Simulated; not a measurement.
# BiTe2: one candidate structure, part 4 of 4

Where does BiTe2 go from the start given, anatase type (I4_1/amd, No. 141)?

DFT PBE, scalar-relativistic, plane waves, PAW. Earlier steps stand in the parts before.

### Step 5. Variant: accuracy high, ecutwfc left out

Contents of input.yaml:

```yaml
crystal:
  lattice:
    - [-3.1525860206, 3.1525860206, 5.0587435971]
    - [3.1525860206, -3.1525860206, 5.0587435971]
    - [3.1525860206, 3.1525860206, -5.0587435971]
  atoms:
    - { symbol: Bi, position: [0.0, 0.0, 0.0] }
    - { symbol: Bi, position: [0.75, 0.25, 0.5] }
    - { symbol: Te, position: [0.3198883759, 0.3198883759, 0.0] }
    - { symbol: Te, position: [1.0698883759, 0.5698883759, 0.5] }
    - { symbol: Te, position: [0.4301116241, -0.0698883759, 0.5] }
    - { symbol: Te, position: [0.6801116241, 0.6801116241, 0.0] }
kpoints:
  mp_grid: { grid: [10, 10, 10] }
hamiltonian:
  xc: pbe
scf:
  occupations: { method: gaussian, width: 0.1 }
output:
  forces: true
  eigenvalues: true
  stress: true
accuracy: high
```

Run with:

```
$ dft run input.yaml --threads 1 --pin off --max-ram 2560MiB --backend cpu --events-out ev --progress --plain --runs-dir out
```

Log, shortened:

```text
Warning: RAYON_NUM_THREADS=1 ignored (pool sized by the plan → 1); use --threads N
[...]
Pseudopotentials: kind: paw
Pseudopotential: Bi, paw, valence charge 15, recommended cutoff 420 eV (normal), Bi.paw
Pseudopotential: Te, paw, valence charge 16, recommended cutoff 420 eV (normal), Te.paw
Functional definition: PBE
[...]
Crystal: 6 atoms, lattice volume = 201.111 Å³
[...]
  atom   3  Te     0.00000000     0.00000000    -0.00056469
  atom   4  Te     0.00000000     0.00000000    -0.00056469
  atom   5  Te     0.00000000    -0.00000000     0.00056469
  atom   6  Te    -0.00000000     0.00000000     0.00056469
[...]
--- Stress (GPa, compression-positive) ---
       -0.045894      -0.000000       0.000000
       -0.000000      -0.045894       0.000000
       -0.000000      -0.000000      -0.048935
  P = ⅓ Tr σ = -0.0469 GPa (-0.469 kbar)
--- Band table (eV; the first three rows and the last of 102) ---
[...]
```

Wall time 83 s (1 thread of Arm Neoverse V1, shared host); peak memory 1 GiB.

```
    run     ending  energy change  pressure (GPa)  gap (eV)  force (eV/Å)  cycles    time
 step 4  converged              0             0.0      0.00          0.00       -  27 min
variant  converged   0.0 meV/atom             0.0      0.00          0.00       9    83 s
```

The changed input (accuracy level) leaves the energy the same to the digits printed.

### Step 6. Relaxing again on a mesh for the new cell (candidate A)

Contents of input.yaml:

```yaml
crystal:
  lattice:
    - [-3.1525860206, 3.1525860206, 5.0587435971]
    - [3.1525860206, -3.1525860206, 5.0587435971]
    - [3.1525860206, 3.1525860206, -5.0587435971]
  atoms:
    - { symbol: Bi, position: [0.0, 0.0, 0.0] }
    - { symbol: Bi, position: [0.75, 0.25, 0.5] }
    - { symbol: Te, position: [0.3198883759, 0.3198883759, 0.0] }
    - { symbol: Te, position: [1.0698883759, 0.5698883759, 0.5] }
    - { symbol: Te, position: [0.4301116241, -0.0698883759, 0.5] }
    - { symbol: Te, position: [0.6801116241, 0.6801116241, 0.0] }
basis:
  ecutwfc: 420
kpoints:
  mp_grid: { grid: [8, 8, 8] }
hamiltonian:
  xc: pbe
scf:
  occupations: { method: gaussian, width: 0.1 }
output:
  forces: true
  stress: true
  eigenvalues: true
relax:
  adjacent_minimum: "off"
  f_tol: 0.01
  max_steps: 80
  cell: { stress_tol: 0.05 }
```

Run with:

```
$ dft run input.yaml --threads 1 --pin off --max-ram 2560MiB --backend cpu --events-out ev --progress --plain --runs-dir out
```

Log:

```text
Warning: RAYON_NUM_THREADS=1 ignored (pool sized by the plan → 1); use --threads N
Engine: dft, aarch64-unknown-linux-gnu
Pseudopotentials: kind: paw
Pseudopotential: Bi, paw, valence charge 15, recommended cutoff 420 eV (normal), Bi.paw
Pseudopotential: Te, paw, valence charge 16, recommended cutoff 420 eV (normal), Te.paw
Functional definition: PBE
  parameter kappa = 0.804
  parameter beta = 0.06672455060314922
  exchange = pbe_x(kappa = kappa, mu = beta*pi^2/3)
  correlation = pbe_c(beta = beta)
Crystal: 6 atoms, lattice volume = 201.111 Å³
Basis set: ecut = 420 eV, 3937 PW (Γ), exchange–correlation on 96×96×96 points (8 copies of the dense FFT grid, shifted against one another)
Bands: 57, of which v1, the nominal top of the filled ones, is band 47 counted from 1 (46 counted from 0)
Symmetry: 16 space group operations
Space group: I41/amd (ITA 141), of the structure as read, at distance tolerance 5.9e-5 Å
k-points: 59 of 512
Non-local potential: Bi, projectors of the file, l = 0: 2, l = 1: 2, l = 2: 2, l = 3: 2
Non-local potential: Te, projectors of the file, l = 0: 2, l = 1: 2, l = 2: 2, l = 3: 2
PAW form: soft (Blöchl's): semilocal exchange-correlation on the pseudo side does not see the compensation charge
PAW one-centre angular grid: Bi, 590 points (default); XC on 64 Gauss nodes
PAW one-centre angular grid: Te, 590 points (default); XC on 64 Gauss nodes
Initial density: superposition of atomic densities (neutral atoms: chi_scale 0, normalization atom), corrected by the library's trained network
Initial wavefunctions: pseudopotential atomic-orbital guess
Functional: x = pbe(κ = 0.804, μ = 0.2195149727645171), c = pbe(β = 0.06672455060314922)
SCF iter   1: F=—  HF=-52712.802191 eV  |F-HF|=—  |Δ(HF+E_count)|=         —  Δρ=1.18e-3  dr2=6.02e-3  ethr=1.77e-3  ⟨swp⟩=9.6  Hψ=14456  notcnv=0  defer=2
preconditioner: auto → Kerker (q_TF=auto, 2.403 Å⁻¹)  [metal: Δε(μ)=0.012 eV  Ē_g=8.288 eV  σ=0.100 eV  W_gap=0.06  n_scr=58 (ndim 8)  ℏωp=15.3 eV  f_vac=0.000  D(μ)=3.69/eV (n_scr^D=14)]
SCF iter   2: F=—  HF=-52712.798423 eV  |F-HF|=—  |Δ(HF+E_count)|=   3.77e-3  Δρ=7.81e-4  dr2=2.13e-3  ethr=6.41e-6  ⟨swp⟩=2.4  Hψ=6935  notcnv=0  defer=3
SCF iter   3: F=—  HF=-52712.798662 eV  |F-HF|=—  |Δ(HF+E_count)|=   2.40e-4  Δρ=3.24e-4  dr2=4.21e-4  ethr=2.27e-6  ⟨swp⟩=2.8  Hψ=4881  notcnv=0  defer=3
SCF iter   4: F=—  HF=-52712.798670 eV  |F-HF|=—  |Δ(HF+E_count)|=   7.16e-6  Δρ=1.83e-4  dr2=8.10e-5  ethr=4.48e-7  ⟨swp⟩=2.0  Hψ=3813  notcnv=0  defer=3
SCF iter   5: F=—  HF=-52712.798723 eV  |F-HF|=—  |Δ(HF+E_count)|=   5.29e-5  Δρ=3.76e-5  dr2=3.00e-6  ethr=8.62e-8  ⟨swp⟩=3.0  Hψ=6570  notcnv=0  defer=3
SCF iter   6: F=—  HF=-52712.798725 eV  |F-HF|=—  |Δ(HF+E_count)|=   2.40e-6  Δρ=2.03e-5  dr2=5.49e-7  ethr=3.19e-9  ⟨swp⟩=2.0  Hψ=4227  notcnv=0  defer=3
SCF iter   7: F=-52712.798725 eV  HF=-52712.798725 eV  |F-HF|=6.85e-9  |Δ(HF+E_count)|=   1.27e-7  Δρ=3.27e-6  dr2=2.21e-8  ethr=1.06e-10  ⟨swp⟩=9.9  Hψ=17962  notcnv=0
SCF 1 converged in 7 iterations: F = -52712.798725 eV  dr2 = 2.21e-8
relax step   1: F+E_penalty+E_count = -52712.79872481 eV  Δ(F+E_penalty+E_count) = +0.000e0 eV  max|allowed force component| = 2.366e-3 eV/Å  Δτ_max = 0.0000 Å  P = -0.065 GPa  Ω = 201.111 Å³  (7 SCF iters, dr2 threshold 1.00e-7 eV, accepted)
Crystal: 6 atoms, lattice volume = 200.713 Å³
Initial density: handed on by an earlier stage of this run
Initial wavefunctions: those handed on with the density
iter 1 solved again at ethr=3.10e-8 eV; its pass at ethr=3.10e-3 eV (dr2=2.91e-5 eV) is discarded
SCF iter   1: F=—  HF=-52712.798904 eV  |F-HF|=—  |Δ(HF+E_count)|=         —  Δρ=5.61e-5  dr2=2.04e-5  ethr=3.10e-8  ⟨swp⟩=3.0  Hψ=16489  notcnv=0
preconditioner: auto → Kerker (q_TF=auto, 2.404 Å⁻¹)  [metal: Δε(μ)=0.016 eV  Ē_g=8.302 eV  σ=0.100 eV  W_gap=0.09  n_scr=58 (ndim 8)  ℏωp=15.3 eV  f_vac=0.000  D(μ)=3.67/eV (n_scr^D=14)]
SCF iter   2: F=—  HF=-52712.798902 eV  |F-HF|=—  |Δ(HF+E_count)|=   2.19e-6  Δρ=2.89e-5  dr2=4.90e-6  ethr=2.17e-8  ⟨swp⟩=1.0  Hψ=3363  notcnv=0
SCF iter   3: F=—  HF=-52712.798901 eV  |F-HF|=—  |Δ(HF+E_count)|=   7.52e-7  Δρ=8.84e-6  dr2=3.00e-7  ethr=5.22e-9  ⟨swp⟩=2.0  Hψ=3601  notcnv=0
SCF iter   4: F=—  HF=-52712.798901 eV  |F-HF|=—  |Δ(HF+E_count)|=   1.54e-8  Δρ=3.04e-6  dr2=3.52e-8  ethr=3.19e-10  ⟨swp⟩=2.1  Hψ=4148  notcnv=0
SCF iter   5: F=-52712.798901 eV  HF=-52712.798901 eV  |F-HF|=1.30e-9  |Δ(HF+E_count)|=   8.97e-9  Δρ=8.81e-7  dr2=1.91e-9  ethr=3.60e-11  ⟨swp⟩=6.7  Hψ=13233  notcnv=0
SCF 2 converged in 5 iterations: F = -52712.798901 eV  dr2 = 1.91e-9
relax step   2: F+E_penalty+E_count = -52712.79890124 eV  Δ(F+E_penalty+E_count) = -1.764e-4 eV  max|allowed force component| = 6.603e-3 eV/Å  Δτ_max = 0.0010 Å  P = +0.022 GPa  Ω = 200.713 Å³  energy of the carried Pulay correction = +6.737e-5 eV  (5 SCF iters, dr2 threshold 3.39e-8 eV, accepted)
Initial wavefunctions: pseudopotential atomic-orbital guess (no wavefunctions were taken with the density)
iter 1 solved again at ethr=2.42e-7 eV; its pass at ethr=3.10e-3 eV (dr2=2.28e-4 eV) is discarded
SCF iter   1: F=—  HF=-52712.798755 eV  |F-HF|=—  |Δ(HF+E_count)|=         —  Δρ=2.72e-6  dr2=5.21e-9  ethr=2.42e-7  ⟨swp⟩=4.0  Hψ=23189  notcnv=0
eigensolver tolerance schedule: the retry pair's looser diagonalisation over-reported the residual by 43727.26 of it (diagonalisation noise at an unbounded share of the residual, at the tolerance the schedule requests for it); recorded, not acted on — ethr = c·dr2/N_el stays at c = 1.0e-1
SCF iter   2: F=—  HF=-52712.798828 eV  |F-HF|=—  |Δ(HF+E_count)|=   7.32e-5  Δρ=1.73e-6  dr2=2.39e-9  ethr=5.54e-12  ⟨swp⟩=4.1  Hψ=11044  notcnv=0
SCF iter   3: F=—  HF=-52712.798828 eV  |F-HF|=—  |Δ(HF+E_count)|=  1.02e-10  Δρ=7.39e-7  dr2=6.28e-10  ethr=2.55e-12  ⟨swp⟩=2.1  Hψ=6120  notcnv=0
SCF iter   4: F=—  HF=-52712.798828 eV  |F-HF|=—  |Δ(HF+E_count)|=  7.06e-10  Δρ=3.07e-7  dr2=1.70e-10  ethr=1.00e-12  ⟨swp⟩=2.0  Hψ=6136  notcnv=0
SCF iter   5: F=-52712.798828 eV  HF=-52712.798828 eV  |F-HF|=2.91e-11  |Δ(HF+E_count)|=    0.00e0  Δρ=1.51e-7  dr2=3.91e-11  ethr=1.00e-12  ⟨swp⟩=7.1  Hψ=12764  notcnv=0
SCF 3 converged in 5 iterations: F = -52712.798828 eV  dr2 = 3.91e-11
relax step   3: F+E_penalty+E_count = -52712.79882832 eV  Δ(F+E_penalty+E_count) = +7.292e-5 eV  max|allowed force component| = 6.606e-3 eV/Å  Δτ_max = 0.0000 Å  P = +0.022 GPa  Ω = 200.713 Å³  stress off target by 2.85e-2 GPa  SCF on the basis re-selected at this cell (its energy is not comparable with the rows above)  (5 SCF iters)
basis re-selected at this cell: Δ(F+E_penalty+E_count) = +7.292e-5 eV, ΔP = +0.000 GPa vs the last step (what re-selecting the basis moved, of the pressure what is left beyond the Pulay correction that the steps carried, after the strain that the cell walked since its last selection, with what the two solves' SCF thresholds leave and, on support functions, any second-order correction that the steps lacked; it is no measure of the basis error at this ecutwfc). This SCF's stress stands 2.85e-2 GPa from its target on what of the cell is left free (relax.cell.stress_tol is 5.00e-2 GPa) and its largest allowed force component is 6.61e-3 eV/Å (relax.f_tol is 1.00e-2 eV/Å): within both
SCF converged after 5 iterations
Free energy (F): -52712.798828 eV
Harris-Foulkes:  -52712.798828 eV  (|F-HF|=2.91e-11)
Internal energy: -52712.780469 eV  (E = F + TS)
E sigma→0 (E₀):  -52712.789648 eV
Entropy (-TS):   -0.018360 eV (-3.060 meV/atom)
Fermi energy:    9.709031 eV
--- Per-component energies (eV) ---
  E_band       = -1239.109891
  E_kinetic    = 1321.293635
  E_local      = -7833.637344  (includes V_loc(G=0)·N_el)
  E_nonlocal   = -120.246476
  E_hartree    = 4092.991410
  E_xc         = -798.638742
  E_vxc        = -703.123388  (∫ρ·V_xc dr)
  E_paw        = -39973.499237  (= ΣΔE_a)
  E_vpaw       = -2089.377775  (= ΣTr[D̂ρ^β])
  E_aug_tail   = -0.001564  (compensation charges beyond the density's cutoff)
  E_ewald      = -9401.042151
  E_smearing   = -0.018360  (= −TS)
  E_closure    = 0.000000  (closes the sum)
  Σ components = -52712.798828   (vs F -52712.798828, Δ=0.00e0)
--- Forces (eV/Å), atoms counted from 1 ---
  atom   1  Bi    -0.00000000     0.00000000     0.00000000
  atom   2  Bi     0.00000000    -0.00000000     0.00000000
  atom   3  Te     0.00000000    -0.00000000     0.00660608
  atom   4  Te     0.00000000    -0.00000000     0.00660608
  atom   5  Te    -0.00000000    -0.00000000    -0.00660608
  atom   6  Te     0.00000000     0.00000000    -0.00660608
  max |Σ_I F_I| component: 3.47e-18 eV/Å
--- Stress (GPa, compression-positive) ---
        0.028480       0.000000       0.000000
        0.000000       0.028480       0.000000
        0.000000       0.000000       0.009869
  P = ⅓ Tr σ = 0.0223 GPa (0.223 kbar)
--- Band table (eV; the first three rows and the last of 59) ---
  k-point 0: bands = ["-27.4886", "-27.4874", "-27.4806", "-27.4792", "-27.4719", "-27.4717", "-27.4665", "-27.4649", "-27.4503", "-27.4503", "-27.4455", "-27.4455", "-27.4330", "-27.4329", "-27.4329", "-27.4329", "-27.4329", "-27.4318", "-27.4268", "-27.4255", "-13.8178", "-13.8058", "-13.8033", "-13.8019", "-13.8019", "-13.8007", "-13.7960", "-13.7827", "-13.7827", "-13.7823", "-3.7808", "-1.3949", "-1.3852", "-0.8815", "-0.2583", "-0.1005", "5.2980", "5.2980", "5.3392", "5.3467", "5.3467", "5.8701", "5.8701", "6.0151", "8.4585", "8.5296", "10.6542", "10.6542", "12.0915", "12.2337", "12.4366", "12.4366", "12.4432", "12.8222", "12.8222", "16.2991", "16.6439"]
  k-point 1: bands = ["-27.4880", "-27.4869", "-27.4802", "-27.4789", "-27.4722", "-27.4720", "-27.4680", "-27.4664", "-27.4497", "-27.4495", "-27.4455", "-27.4454", "-27.4329", "-27.4329", "-27.4329", "-27.4329", "-27.4328", "-27.4317", "-27.4266", "-27.4254", "-13.8176", "-13.8067", "-13.8058", "-13.8008", "-13.8000", "-13.7981", "-13.7965", "-13.7834", "-13.7829", "-13.7829", "-3.6849", "-1.4138", "-1.3803", "-0.9523", "-0.3607", "-0.3210", "5.0780", "5.3162", "5.5929", "5.6029", "5.8857", "5.8900", "5.9955", "6.4650", "8.1668", "8.2925", "10.3668", "10.4754", "12.0373", "12.1017", "12.2499", "12.3716", "12.5514", "12.6014", "12.6327", "16.1494", "16.1534"]
  k-point 2: bands = ["-27.4860", "-27.4856", "-27.4792", "-27.4783", "-27.4731", "-27.4729", "-27.4717", "-27.4700", "-27.4483", "-27.4479", "-27.4456", "-27.4453", "-27.4330", "-27.4329", "-27.4329", "-27.4329", "-27.4323", "-27.4314", "-27.4262", "-27.4253", "-13.8172", "-13.8102", "-13.8054", "-13.7982", "-13.7980", "-13.7978", "-13.7938", "-13.7852", "-13.7847", "-13.7835", "-3.4015", "-1.4515", "-1.3711", "-1.1193", "-0.8627", "-0.6022", "5.1562", "5.3276", "6.2468", "6.3469", "6.3982", "6.4188", "6.7483", "7.2495", "7.4891", "7.7052", "9.6055", "9.8277", "11.4733", "11.5244", "11.6183", "11.7121", "12.3101", "12.5128", "13.6635", "15.4382", "15.5484"]
  k-point 58: bands = ["-27.4880", "-27.4880", "-27.4799", "-27.4799", "-27.4718", "-27.4718", "-27.4657", "-27.4657", "-27.4504", "-27.4504", "-27.4456", "-27.4456", "-27.4332", "-27.4332", "-27.4324", "-27.4324", "-27.4323", "-27.4323", "-27.4262", "-27.4262", "-13.8138", "-13.8138", "-13.8047", "-13.8047", "-13.8009", "-13.8009", "-13.7884", "-13.7884", "-13.7798", "-13.7798", "-2.6673", "-2.6673", "-1.8327", "-1.8327", "0.6324", "0.6324", "4.0867", "4.0867", "6.5784", "6.5784", "6.7271", "6.7271", "6.7793", "6.7793", "7.3487", "7.3487", "10.1288", "10.1288", "11.4216", "11.4216", "11.7459", "11.7459", "13.4217", "13.4217", "13.4625", "13.4625", "15.2705"]
--- Relaxed structure (2 steps of the walk, 2 accepted, 1 SCFs on fresh bases) ---
  F+E_penalty+E_count = -52712.79882832 eV   max|allowed force component| = 6.606e-3 eV/Å   (the final SCF, on the basis selected at the relaxed cell)
  cell:  # Å, volume = 200.7126 Å³
    - [-3.1514832255509235, 3.1514832255509235, 5.052248714804438]
    - [3.1514832255509235, -3.1514832255509235, 5.052248714804438]
    - [3.1514832255509235, 3.1514832255509235, -5.052248714804438]
  atoms:
    - { symbol: Bi, position: [-2.6249815788417146e-36, -5.170418261354892e-37, -3.142023404977204e-36] }
    - { symbol: Bi, position: [0.7500000000000001, 0.24999999999999997, 0.5000000000000001] }
    - { symbol: Te, position: [0.31998673962061547, 0.31998673962061547, -2.5951803472279826e-36] }
    - { symbol: Te, position: [1.0699867396206155, 0.5699867396206154, 0.5000000000000001] }
    - { symbol: Te, position: [0.4300132603793846, -0.0699867396206154, 0.5] }
    - { symbol: Te, position: [0.6800132603793847, 0.6800132603793847, 1.0608254174550869e-35] }
```

Run time: 2.2 min. Hardware: 1 thread of Arm Neoverse V1, shared host; peak memory 0.77 GiB.

Step by step:

```
step  energy from step 1 (eV/cell)  largest force component (eV/Å)  pressure (GPa)  volume (Å³)
   1                        0.0000                          0.0024           -0.07       201.11
   2                       -0.0002                          0.0066            0.02       200.71
   3                       -0.0001                          0.0066            0.02       200.71
```

Step 1 is the start. Step 3 repeats the geometry before it on a plane-wave basis chosen anew for that cell, so its energy need not be comparable with the rows above.

Lengths and angles in the start's conventional setting:

|  | before | after | change |
| --- | --- | --- | --- |
| a (Å) | 6.305 | 6.303 | 0.0 % |
| b (Å) | 6.305 | 6.303 | 0.0 % |
| c (Å) | 10.117 | 10.104 | -0.1 % |
| volume (Å³/atom) | 33.52 | 33.45 | -0.2 % |
| shortest distance (Å) | 3.231 | 3.230 | 0.0 % |
| space group (0.01 Å) | I4_1/amd | I4_1/amd | same |

The run keeps the 16 symmetry operations of the start, so it could not have lowered the symmetry.

### Step 7. A run with other settings

Contents of input.yaml:

```yaml
crystal:
  lattice:
    - [-2.52118658, 2.52118658, 4.04179897]
    - [2.52118658, -2.52118658, 4.04179897]
    - [2.52118658, 2.52118658, -4.04179897]
  atoms:
    - { symbol: Bi, position: [0.0, 0.0, 0.0] }
    - { symbol: Bi, position: [0.75, 0.25, 0.5] }
    - { symbol: Te, position: [0.3199867396, 0.3199867396, 0.0] }
    - { symbol: Te, position: [1.0699867396, 0.5699867396, 0.5] }
    - { symbol: Te, position: [0.4300132604, -0.0699867396, 0.5] }
    - { symbol: Te, position: [0.6800132604, 0.6800132604, 0.0] }
basis:
  ecutwfc: 420
kpoints:
  mp_grid: { grid: [8, 8, 8] }
hamiltonian:
  xc: pbe
scf:
  occupations: { method: gaussian, width: 0.1 }
  max_iter: 80
output:
  forces: true
  eigenvalues: true
  stress: true
```

Run with:

```
$ dft run input.yaml --threads 1 --pin off --max-ram 2560MiB --backend cpu --events-out ev --progress --plain --runs-dir out
```

Log, shortened:

```text
Warning: RAYON_NUM_THREADS=1 ignored (pool sized by the plan → 1); use --threads N
[...]
Pseudopotentials: kind: paw
Pseudopotential: Bi, paw, valence charge 15, recommended cutoff 420 eV (normal), Bi.paw
Pseudopotential: Te, paw, valence charge 16, recommended cutoff 420 eV (normal), Te.paw
Functional definition: PBE
[...]
Crystal: 6 atoms, lattice volume = 102.765 Å³
[...]
  atom   3  Te     0.00000000    -0.00000000     3.17065735
  atom   4  Te     0.00000000    -0.00000000     3.17065735
  atom   5  Te     0.00000000    -0.00000000    -3.17065735
  atom   6  Te     0.00000000    -0.00000000    -3.17065735
[...]
--- Stress (GPa, compression-positive) ---
      135.536570       0.000000       0.000000
        0.000000     135.536570       0.000000
       -0.000000      -0.000000     142.450411
  P = ⅓ Tr σ = 137.8412 GPa (1378.412 kbar)
--- Band table (eV; the first three rows and the last of 59) ---
[...]
```

It took 21 s on 1 thread of Arm Neoverse V1, shared host; peak memory 0.53 GiB.

### Step 8. Can this result be trusted?

The run converged and reported no error. It gives a pressure of 138 GPa and a largest force of 3.2 eV/Å, far from the sound run.

The structure was scaled down until the atoms press into each other. The shortest distance in the input is 2.58 Å, between atoms 1 (Bi) and 4 (Te).

Remedy: use the intended lattice or bond lengths.

```
    run     ending  energy change  pressure (GPa)  gap (eV)  force (eV/Å)  cycles     time
 step 6  converged              0             0.0      0.00          0.01       -  2.2 min
altered  converged  +3.84 eV/atom           137.8      0.00          3.17       6     21 s
```

Changing the structure moves the energy by +3.84 eV/atom, and the pressure goes from 0.0 to 137.8 GPa and the largest force goes from 0.01 to 3.17 eV/Å.

### Step 9. Ranking

What follows sums up all 4 parts.

Formation energies count from the elements, computed with the same settings in runs not shown here.

Rows marked E are candidates relaxed earlier by the same steps.

```
candidate                                    start  space group at the end  atoms  volume (Å³/atom)  energy above the lowest (meV/atom)  gap on the mesh (eV)  formation energy (eV/atom)
        A         anatase type (I4_1/amd, No. 141)                I4_1/amd      6             33.45                                 0.0                  0.00                      +0.024
       E1  cubic Laves (C15) type (Fd-3m, No. 227)                   Fd-3m      6             30.90                               464.2                  0.00                      +0.488
```

What this shows: A (I4_1/amd) is lowest, 464 meV/atom under E1. The ranking holds among these candidates alone. The lowest formation energy here, +0.02 eV/atom, is positive, so the elements lie lower than the structures tried; another structure of the compound can lie lower. Spin-orbit coupling is left out for Bi, Te.
